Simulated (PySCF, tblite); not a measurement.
**C₄H₆F₂SeSi: geometry, infrared bands and NMR shifts**

What infrared bands and NMR shifts should C₄H₆F₂SeSi (`F[C@@H]1[Se]C[C@@]12[SiH2][C@@H]2F`) show?

Programs: tblite 0.8.0 and PySCF 2.14.0, with density-fitted response routines of our own. Each step states its level of theory. These are calculated values for one molecule in the gas phase, unless marked as measured. Atoms count from 0, in the outputs and in this text.

## Step 1: Starting geometry

14 atoms, charge 0, multiplicity 1; geometry from: force field or distance geometry start.

Bonds of the start (Å): F0–C1 1.36, C1–Se2 1.95, Se2–C3 1.95, C3–C4 1.50, C4–Si5 1.84, Si5–C6 1.88, C6–F7 1.38, C4–C1 1.48, C6–C4 1.49, C1–H8 1.13, C3–H9 1.11, C3–H10 1.09, Si5–H11 1.46, Si5–H12 1.44, C6–H13 1.11.

## Step 2: Geometry optimisation with GFN2-xTB

The job: settings as JSON, then the geometry in Å.

```
{"job": {"kind": "relax", "xc": "GFN2-xTB", "basis": "xTB"}, "charge": 0, "multiplicity": 1}
F      0.533100     1.283900     2.076600
C      1.019800     0.441300     1.124300
Se     2.147300     1.280600    -0.221500
C      1.026800    -0.021100    -1.153400
C      0.116300     0.015900     0.037000
Si    -1.265100    -1.173000     0.276200
C     -1.219200     0.641800    -0.207000
F     -1.521800     0.837300    -1.534400
H      1.581700    -0.458600     1.524200
H      1.600300    -0.958700    -1.311600
H      0.662200     0.392700    -2.097200
H     -1.656100    -1.438000     1.661400
H     -1.391500    -2.190800    -0.739300
H     -1.634400     1.346100     0.542600
```

Launch:

```sh
OMP_NUM_THREADS=1 python probes_run.py task.json out
```

The driver reads the jobs from task.json and runs them one after another.

Standard output:

```text
step      E/eV     max force
  0    -704.68570    2.294
  1    -704.88764    1.401
  2    -705.07653    0.901
  3    -705.14747    0.563
  4    -705.16962    0.329
  5    -705.17922    0.255
  6    -705.18862    0.240
  7    -705.19467    0.254
  8    -705.20007    0.217
  9    -705.20482    0.162
 10    -705.20957    0.263
 11    -705.21495    0.258
 12    -705.22133    0.189
 13    -705.22739    0.243
 14    -705.23221    0.220
 15    -705.23554    0.211
 16    -705.23733    0.124
 17    -705.23858    0.109
 18    -705.23993    0.143
 19    -705.24127    0.123
 20    -705.24232    0.081
 21    -705.24292    0.058
 22    -705.24328    0.044
 23    -705.24362    0.055
 24    -705.24405    0.068
 25    -705.24458    0.084
 26    -705.24509    0.064
 27    -705.24547    0.042
 28    -705.24573    0.043
 29    -705.24596    0.058
 30    -705.24617    0.054
 31    -705.24638    0.038
 32    -705.24660    0.033
 33    -705.24682    0.041
 34    -705.24707    0.041
 35    -705.24728    0.038
 36    -705.24745    0.037
 37    -705.24761    0.039
 38    -705.24779    0.043
 39    -705.24797    0.039
 40    -705.24810    0.026
 41    -705.24818    0.025
 42    -705.24825    0.024
 43    -705.24834    0.032
 44    -705.24846    0.034
 45    -705.24858    0.030
 46    -705.24866    0.020
 47    -705.24873    0.022
 48    -705.24881    0.025
 49    -705.24891    0.034
 50    -705.24905    0.037
 51    -705.24925    0.053
 52    -705.24951    0.060
 53    -705.24982    0.045
 54    -705.25010    0.045
 55    -705.25029    0.042
 56    -705.25044    0.036
 57    -705.25057    0.034
 58    -705.25070    0.027
 59    -705.25082    0.030
 60    -705.25090    0.025
 61    -705.25095    0.017
 62    -705.25098    0.014
 63    -705.25101    0.013
 64    -705.25104    0.015
 65    -705.25106    0.014
 66    -705.25108    0.011
 67    -705.25109    0.010
 68    -705.25110    0.011
 69    -705.25112    0.012
 70    -705.25113    0.009
```

Relaxation path: (not every step is listed)

```csv
step,energy from step 0 (eV),largest force (eV/Å)
0,0.0000,2.2943
1,-0.2019,1.4014
2,-0.3908,0.9010
3,-0.4618,0.5633
4,-0.4839,0.3286
5,-0.4935,0.2552
6,-0.5029,0.2397
7,-0.5090,0.2544
8,-0.5144,0.2169
13,-0.5417,0.2427
18,-0.5542,0.1432
23,-0.5579,0.0548
28,-0.5600,0.0428
33,-0.5611,0.0412
38,-0.5621,0.0428
43,-0.5626,0.0324
48,-0.5631,0.0254
53,-0.5641,0.0452
58,-0.5650,0.0266
63,-0.5653,0.0130
65,-0.5654,0.0144
66,-0.5654,0.0110
67,-0.5654,0.0105
68,-0.5654,0.0114
69,-0.5654,0.0116
70,-0.5654,0.0085
```

Distances of close pairs at the start and the end, largest changes first:

```csv
bond,before (Å),after (Å),change (Å)
C4–Si5,1.838,1.901,+0.063
C1–Se2,1.946,1.999,+0.053
C4–C6,1.495,1.534,+0.039
C1–C4,1.476,1.514,+0.038
C1–H8,1.134,1.096,-0.038
Se2–C3,1.954,1.990,+0.035
C6–H13,1.109,1.086,-0.024
C3–H9,1.110,1.090,-0.021
```

The end geometry stands in the next job.

## Step 3: Vibrational analysis with GFN2-xTB

The job: settings as JSON, then the geometry in Å.

```
{"job": {"kind": "ir", "xc": "GFN2-xTB", "basis": "xTB"}, "charge": 0, "multiplicity": 1}
F      0.476830     1.480575     1.860404
C      1.029522     0.499142     1.101365
Se     2.406014     1.118181    -0.209445
C      1.079167    -0.007803    -1.173783
C      0.135732    -0.062359     0.015289
Si    -1.282413    -1.300099     0.283835
C     -1.261587     0.549264    -0.145732
F     -1.579817     0.945305    -1.418861
H      1.452872    -0.236369     1.795359
H      1.517680    -0.965873    -1.452437
H      0.668371     0.485669    -2.053701
H     -1.591057    -1.646487     1.654803
H     -1.516746    -2.202059    -0.822464
H     -1.535246     1.342439     0.543203
```

Standard output:

```text
mode    cm-1     km/mol
  1      26.8      0.14
  2     104.4      4.00
  3     182.9      3.13
  4     217.8      1.87
  5     232.0      3.66
  6     254.4      3.09
  7     283.9      7.57
  8     410.6      5.98
  9     438.2     21.03
 10     478.0     54.11
 11     513.6    139.14
 12     516.8      8.18
 13     592.8      8.78
 14     608.0      0.45
 15     683.5     58.06
 16     698.5    106.92
 17     744.6     19.28
 18     807.5     47.06
 19     839.8     23.24
 20     992.8     21.51
 21    1025.2     96.19
 22    1050.2     41.58
 23    1070.1     29.78
 24    1112.1     31.96
 25    1135.3      5.51
 26    1156.2     63.10
 27    1223.3     41.48
 28    1271.6     27.91
 29    1290.5     26.45
 30    1428.9      3.65
 31    2403.9     84.55
 32    2429.1    351.52
 33    2890.8     27.75
 34    2967.6     15.96
 35    2986.4      4.19
 36    3008.4     10.84
```

The strongest bands and the atoms that carry them (share of the mass-weighted mode):

```csv
cm⁻¹,km/mol,atoms
478,54.1,"H11 37 %, H12 27 %, Si5 17 %"
514,139.1,"H12 45 %, H11 31 %, Si5 12 %"
684,58.1,"H12 37 %, H11 25 %, C6 21 %"
698,106.9,"Si5 20 %, C6 19 %, H11 16 %, C3 11 %"
1025,96.2,"C1 36 %, F0 22 %, H13 12 %, C4 11 %"
1156,63.1,"C4 46 %, C1 20 %"
2404,84.5,"H11 68 %, H12 30 %"
2429,351.5,"H12 66 %, H11 29 %"
```

## Step 4: NMR shieldings: PBE0/pcSseg-1

Settings changed since step 3:

```diff
@@ -1,2 +1,2 @@
-{"job": {"kind": "ir", "xc": "GFN2-xTB", "basis": "xTB"}, "charge": 0, "multiplicity": 1}
+{"job": {"kind": "nmr", "xc": "PBE0", "basis": "pcSseg-1"}, "charge": 0, "multiplicity": 1}
 F      0.476830     1.480575     1.860404
```

Method: GIAO PBE0/pcSseg-1 NMR shielding, non-relativistic, gas phase.

Standard output:

```text
coarse grid: 59896 points
cycle   1  E = -3045.5239064469  dE =  9.798e-02  |g| = 8.799e-01  |ddm| = 3.701e+00
cycle   2  E = -3045.4677408324  dE =  5.617e-02  |g| = 9.507e-01  |ddm| = 1.134e+00
cycle   3  E = -3045.5923453475  dE = -1.246e-01  |g| = 2.108e-01  |ddm| = 8.190e-01
cycle   4  E = -3045.5986336885  dE = -6.288e-03  |g| = 5.096e-02  |ddm| = 1.657e-01
cycle   5  E = -3045.5989786482  dE = -3.450e-04  |g| = 1.981e-02  |ddm| = 6.168e-02
cycle   6  E = -3045.5990817418  dE = -1.031e-04  |g| = 3.368e-03  |ddm| = 2.394e-02
cycle   7  E = -3045.5990844294  dE = -2.688e-06  |g| = 1.345e-03  |ddm| = 4.131e-03
final grid: 125272 points
cycle   8  E = -3045.5990735634  dE =  3.356e-07  |g| = 1.864e-03  |ddm| = 2.907e-03
cycle   9  E = -3045.5990726251  dE =  9.383e-07  |g| = 2.687e-03  |ddm| = 3.745e-03
cycle  10  E = -3045.5990743825  dE = -1.757e-06  |g| = 2.328e-04  |ddm| = 2.369e-03
cycle  11  E = -3045.5990743957  dE = -1.323e-08  |g| = 2.292e-05  |ddm| = 2.337e-04
cycle  12  E = -3045.5990743959  dE = -1.191e-10  |g| = 9.074e-06  |ddm| = 3.512e-05
converged SCF energy = -3045.5990743959

GIAO shielding tensors (ppm)
atom      isotropic    diamagn.    paramagn.     s11        s22        s33       span
  0 F      346.749     472.548    -125.799    286.530    356.359    397.358    110.828
  1 C       85.585     237.505    -151.921     43.108     78.178    135.468     92.361
  2 Se    1157.013    2999.164   -1842.151    488.404    813.669   2168.966   1680.562
  3 C      169.202     242.489     -73.287    143.558    170.398    193.650     50.091
  4 C      149.471     254.789    -105.317    105.176    140.957    202.281     97.104
  5 Si     482.803     881.112    -398.309    394.799    416.543    637.068    242.269
  6 C      107.464     245.144    -137.680     47.515     87.871    187.006    139.491
  7 F      438.186     471.886     -33.700    417.731    436.549    460.278     42.547
  8 H       24.890      28.127      -3.236     21.425     25.497     27.749      6.325
  9 H       28.259      28.507      -0.248     23.561     26.280     34.938     11.377
 10 H       28.257      28.692      -0.435     24.678     26.520     33.572      8.894
 11 H       28.949      29.557      -0.607     24.103     26.444     36.301     12.198
 12 H       28.759      29.666      -0.907     23.949     27.033     35.295     11.346
 13 H       25.631      29.486      -3.855     21.797     25.851     29.245      7.448
```

Run time: 66 s. Hardware: 1 thread of Arm Neoverse N1, shared host; peak memory 0.8 GiB.

Shifts follow as δ = σ(reference) − σ, with reference shieldings (ppm) from runs at the same level and on the same kind of geometry: 1H TMS 31.72, 13C TMS 186.9, 29Si TMS 349.2, 19F CFCl3 170.9, 77Se Me2Se 1758. The references are single molecules in the gas phase, so shifts against H2O, NH3, PH3, H3PO4 or CFCl3 are not on the usual liquid scales and can be off by tens of ppm.

| atoms | environment | σ (ppm) | δ (ppm) |
| --- | --- | --- | --- |
| C1 | sp3 CH bonded to F and Se | 85.6 | 101.3 |
| C6 | three-membered-ring carbon bearing a halogen | 107.5 | 79.5 |
| C4 | three-membered-ring carbon | 149.5 | 37.5 |
| C3 | sp3 CH2 bonded to Se | 169.2 | 17.7 |
| H8 | hydrogen on an sp3 CH bonded to F and Se | 24.89 | 6.83 |
| H13 | hydrogen on a three-membered-ring carbon bearing a halogen | 25.63 | 6.09 |
| H10 | hydrogen on an sp3 CH2 bonded to Se | 28.26 | 3.46 |
| H9 | hydrogen on an sp3 CH2 bonded to Se | 28.26 | 3.46 |
| H12 | hydrogen on a silicon bonded to 2 C, in a 3-membered ring | 28.76 | 2.96 |
| H11 | hydrogen on a silicon bonded to 2 C, in a 3-membered ring | 28.95 | 2.77 |
| F0 | fluorine on an sp3 carbon | 346.7 | -175.8 |
| F7 | fluorine on an sp3 carbon | 438.2 | -267.2 |
| Se2 | selenium bonded to 2 C, in a 4-membered ring | 1157 | 601 |
| Si5 | silicon bonded to 2 C, 2 H, in a 3-membered ring | 482.8 | -133.6 |

The run also stored atomic charges by several schemes (e):

| atoms | Mulliken | IAO | Hirshfeld | ESP fit |
| --- | --- | --- | --- | --- |
| F0 | -0.30 | -0.30 | -0.10 | -0.19 |
| C1 | 0.30 | 0.10 | 0.05 | 0.31 |
| Se2 | -0.12 | 0.09 | 0.01 | -0.16 |
| C3 | -0.10 | -0.34 | -0.09 | -0.02 |
| C4 | -0.62 | -0.25 | -0.10 | -0.34 |
| Si5 | 0.53 | 0.60 | 0.30 | 0.26 |
| C6 | 0.12 | -0.06 | -0.03 | -0.23 |
| F7 | -0.31 | -0.30 | -0.10 | -0.13 |

Mayer bond orders: F0–C1 0.91, C1–Se2 1.02, Se2–C3 1.01, C3–C4 0.96, C4–Si5 0.85, Si5–C6 0.92, C6–F7 0.89, C4–C1 0.92, C6–C4 0.83.

Ring of atoms C1, Se2, C3, C4: NICS(0) -1.1, NICS(1) 1.0, NICS(1)zz 9.2 ppm (means of both faces).

The two faces differ (NICS(1)zz 6.2 and 12.1 ppm).

Ring of atoms C4, Si5, C6: NICS(0) -24.0, NICS(1) -8.1, NICS(1)zz -13.3 ppm (means of both faces; NICS(1) differs between them: -9.4 and -6.7).

The two faces differ (NICS(1)zz -16.8 and -9.8 ppm).

In rings of three or four atoms NICS is ruled by the nearby σ bonds, so it says little on aromaticity.

The fields below are evaluated on a grid from the run's orbitals.

Frontier orbitals at PBE0/pcSseg-1, with the share of their density that lies nearest to each atom:

```
orbital  energy (eV)                           lies on
   HOMO        -6.53                          Se2 83 %
   LUMO        -1.02  Se2 46 %; C1, C3 about 13 % each
```

ELF in a plane through or near 4 of the atoms.

Ten even steps from '0' (0.00) to '9' (0.94):
```
0000000000000000000000000000
0000000000000000000000000000
0000000000000000000000000000
0000000000000000000000000000
0000000000121000000110000000
0000000000121000005885100000
0000000013443100027997200000
0002344567584531126897210000
0025774479439865211465210000
0147853426468227314124210000
0248846634358127311144210000
0137872248649864213676210000
0013565578183631015887310000
0000111124667410003786200000
0000000002676310001442000000
0000000000232100000000000000
0000000000000000000000000000
0000000000000000000000000000
0000000000000000000000000000
0000000000000000000000000000
```
The map spans 10.5 Å across and 9.4 Å up, centred on the molecule. Atoms in the plane (x, y in Å): C1 (-1.1, 1.1), Se2 (-2.7, -0.1), C3 (-1.0, -1.2), C4 (-0.1, 0.0).

log10 of the density (e/Å³) in the same plane.

Values, 10 rows by 14 columns:
```
-4.0 -4.0 -4.0 -4.0 -4.0 -4.0 -4.0 -4.0 -4.0 -4.0 -4.0 -4.0 -4.0 -4.0
-4.0 -4.0 -4.0 -4.0 -3.5 -2.7 -2.7 -3.5 -3.9 -3.6 -3.6 -4.0 -4.0 -4.0
-4.0 -4.0 -3.8 -3.1 -2.0 -1.1 -1.2 -2.0 -2.8 -2.4 -2.4 -2.9 -3.7 -4.0
-4.0 -2.9 -2.1 -1.7 -1.0  0.0 -0.3 -1.3 -1.6 -1.1 -1.1 -2.0 -2.9 -3.7
-3.0 -1.9 -0.8 -0.2 -0.1  0.2  0.2 -0.2 -0.5 -0.4 -0.6 -1.6 -2.6 -3.5
-2.7 -1.6 -0.3  1.5  0.8 -0.3  0.2  0.3 -0.3  0.1 -0.6 -1.5 -2.6 -3.5
-3.1 -2.0 -1.1 -0.5 -0.4  0.6  0.2 -0.6 -1.2 -0.8 -0.8 -1.8 -2.7 -3.7
-4.0 -3.2 -2.4 -2.0 -1.5 -0.5 -0.5 -1.5 -2.3 -2.1 -2.0 -2.6 -3.3 -4.0
-4.0 -4.0 -4.0 -3.6 -2.8 -2.2 -2.1 -2.6 -3.4 -3.4 -3.4 -3.8 -4.0 -4.0
-4.0 -4.0 -4.0 -4.0 -4.0 -3.9 -3.9 -4.0 -4.0 -4.0 -4.0 -4.0 -4.0 -4.0
```
The map spans 10.5 Å across and 9.4 Å up, centred on the molecule. Atoms in the plane (x, y in Å): C1 (-1.1, 1.1), Se2 (-2.7, -0.1), C3 (-1.0, -1.2), C4 (-0.1, 0.0).

On the surface of density 0.002 e/bohr³ the electrostatic potential runs from -0.94 V near Se2 to 1.50 V near H11.

## Step 5: Results

```
                                 quantity                                   value
strongest single infrared mode (GFN2-xTB)                   2429 cm⁻¹, 352 km/mol
             zero-point energy (GFN2-xTB)                           54.4 kcal/mol
   13C shifts against TMS (PBE0/pcSseg-1)             101.3, 79.5, 37.5, 17.7 ppm
    1H shifts against TMS (PBE0/pcSseg-1)  6.83, 6.09, 3.46, 3.46, 2.96, 2.77 ppm
 19F shifts against CFCl3 (PBE0/pcSseg-1)                      -175.8, -267.2 ppm
77Se shifts against Me2Se (PBE0/pcSseg-1)                                 601 ppm
  29Si shifts against TMS (PBE0/pcSseg-1)                              -133.6 ppm
    surface potential, least and greatest                      -0.94 V and 1.50 V
```

What this shows: The optimisation took 70 steps and gained 0.565 eV; among the close pairs (by a distance rule), C4–Si5 changed most, from 1.838 to 1.901 Å. No mode is imaginary among the 36: a minimum at this level. The strongest single mode, at 2429 cm⁻¹, moves mainly H12. Unscaled tight-binding wavenumbers are off by several per cent, some by more. Its intensities can rank the bands wrongly. C1 (sp3 CH bonded to F and Se) lies farthest downfield among carbon, at 101.3 ppm; deshielded by the electronegative neighbour. H8 (hydrogen on an sp3 CH bonded to F and Se) lies farthest downfield among hydrogen, at 6.83 ppm; its carbon carries F, hence the downfield position. At PBE0/pcSseg-1: The widest tensor belongs to Se2: span 1681 ppm, with a paramagnetic part of -1842 ppm. By nearest atom (PBE0/pcSseg-1), the HOMO sits on Se2 83 % and the LUMO on Se2 46 %; C1, C3 about 13 % each. Spin-orbit coupling is left out, which matters for shieldings and couplings at and beside the heavy atoms.
